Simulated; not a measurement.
# SiGeC2: what a guessed cell relaxes into

The task: take a trial cell of SiGeC2 to zero force and stress.

Computed with an electronic-structure code (DFT PBE, scalar-relativistic, plane waves, PAW, unless a step's input says otherwise).

## (1) The starting structure

Symmetry: R3m, No. 160, trigonal system. The conventional cell has a = 3.490 Å, b = 3.490 Å, c = 17.097 Å, α = 90.00°, β = 90.00°, γ = 120.00°. Si (site symmetry 3m) is surrounded by 4 C at 2.14 Å. Ge (site symmetry 3m) has 4 C at 2.14 Å as nearest neighbours. C (site symmetry 3m) is surrounded by 3 Ge at 2.14 Å and 1 Si at 2.14 Å. C (site symmetry 3m) is surrounded by 3 Si at 2.14 Å and 1 Ge at 2.14 Å.

Structure file:

```cif
data_structure
_symmetry_space_group_name_H-M 'R3m:H'
_symmetry_Int_Tables_number 160
_cell_length_a 3.4899
_cell_length_b 3.4899
_cell_length_c 17.0967
_cell_angle_alpha 90.000
_cell_angle_beta 90.000
_cell_angle_gamma 120.000
_cell_volume 180.33
loop_
_atom_site_label
_atom_site_type_symbol
_atom_site_symmetry_multiplicity
_atom_site_Wyckoff_symbol
_atom_site_fract_x
_atom_site_fract_y
_atom_site_fract_z
_atom_site_occupancy
Si1 Si 3 a 0.33333 0.66667 0.16667 1
Ge1 Ge 3 a 0.00000 0.00000 0.00000 1
C1 C 3 a 0.33333 0.66667 0.04167 1
C2 C 3 a 0.66667 0.33333 0.20833 1
```

The start is an ordering of an alloy on its end members' structure types: elements ordered on the sites of the SiC type, Si/Ge on Si (R3m, No. 160).

## (2) A first look at the guess

The input, input.yaml:

```yaml
crystal:
  lattice:
    - [1.74492724, 1.00743421, 5.6989085]
    - [-1.74492724, 1.00743421, 5.6989085]
    - [0.0, -2.01486842, 5.6989085]
  atoms:
    - { symbol: Si, position: [0.5, 0.5, 0.5] }
    - { symbol: Ge, position: [0.0, 0.0, 0.0] }
    - { symbol: C, position: [0.375, 0.375, 0.375] }
    - { symbol: C, position: [0.875, 0.875, 0.875] }
basis:
  ecutwfc: 420
kpoints:
  mp_grid: { grid: [6, 6, 6] }
hamiltonian:
  xc: pbe
scf:
  occupations: { method: gaussian, width: 0.1 }
  lower_state_search: "off"
output:
  forces: true
  stress: true
  eigenvalues: true
```

On the command line:

```bash
$ dft run input.yaml --threads 1 --pin off --max-ram 2560MiB --backend cpu --events-out ev --progress --plain --runs-dir out
```

The log of the run, cut to the lines that bear on the results:

```text
[...]
SCF converged after 6 iterations
Free energy (F): -5430.325734 eV
[...]
E sigma→0 (E₀):  -5430.325734 eV
Fermi energy:    7.459592 eV
[...]
--- Forces (eV/Å), atoms counted from 1 ---
  atom   1  Si     0.00000000     0.00000000    -0.08846424
  atom   2  Ge     0.00000000     0.00000000     0.09728372
  atom   3  C      0.00000000    -0.00000000     0.83718376
  atom   4  C      0.00000000    -0.00000000    -0.84601802
[...]
--- Stress (GPa, compression-positive) ---
      -29.152745       0.000000      -0.000000
       -0.000000     -29.152745       0.000000
        0.000000       0.000000     -29.243282
  P = ⅓ Tr σ = -29.1829 GPa (-291.829 kbar)
--- Band table (eV; the first three rows and the last of 32) ---
  k-point 0: bands = ["-17.3540", "-17.3425", "-17.3425", "-17.3119", "-17.3119", "-6.5739", "-4.0324", "-0.5111", "5.6546", "5.6546", "6.6921", "6.7137", "6.7137", "8.2008", "8.8991", "11.8278", "11.8278"]
[...]
```

Run time: 6.8 s. Hardware: 1 thread of Intel Xeon at 2.50GHz (Skylake/Cascade Lake), shared host; peak memory 0.37 GiB.

Read-out: pressure -29.2 GPa, largest force 0.85 eV/Å, gap on this mesh 1.49 eV. A cheap, loose relaxation comes first.

(Part 1 of 4 ends here.)
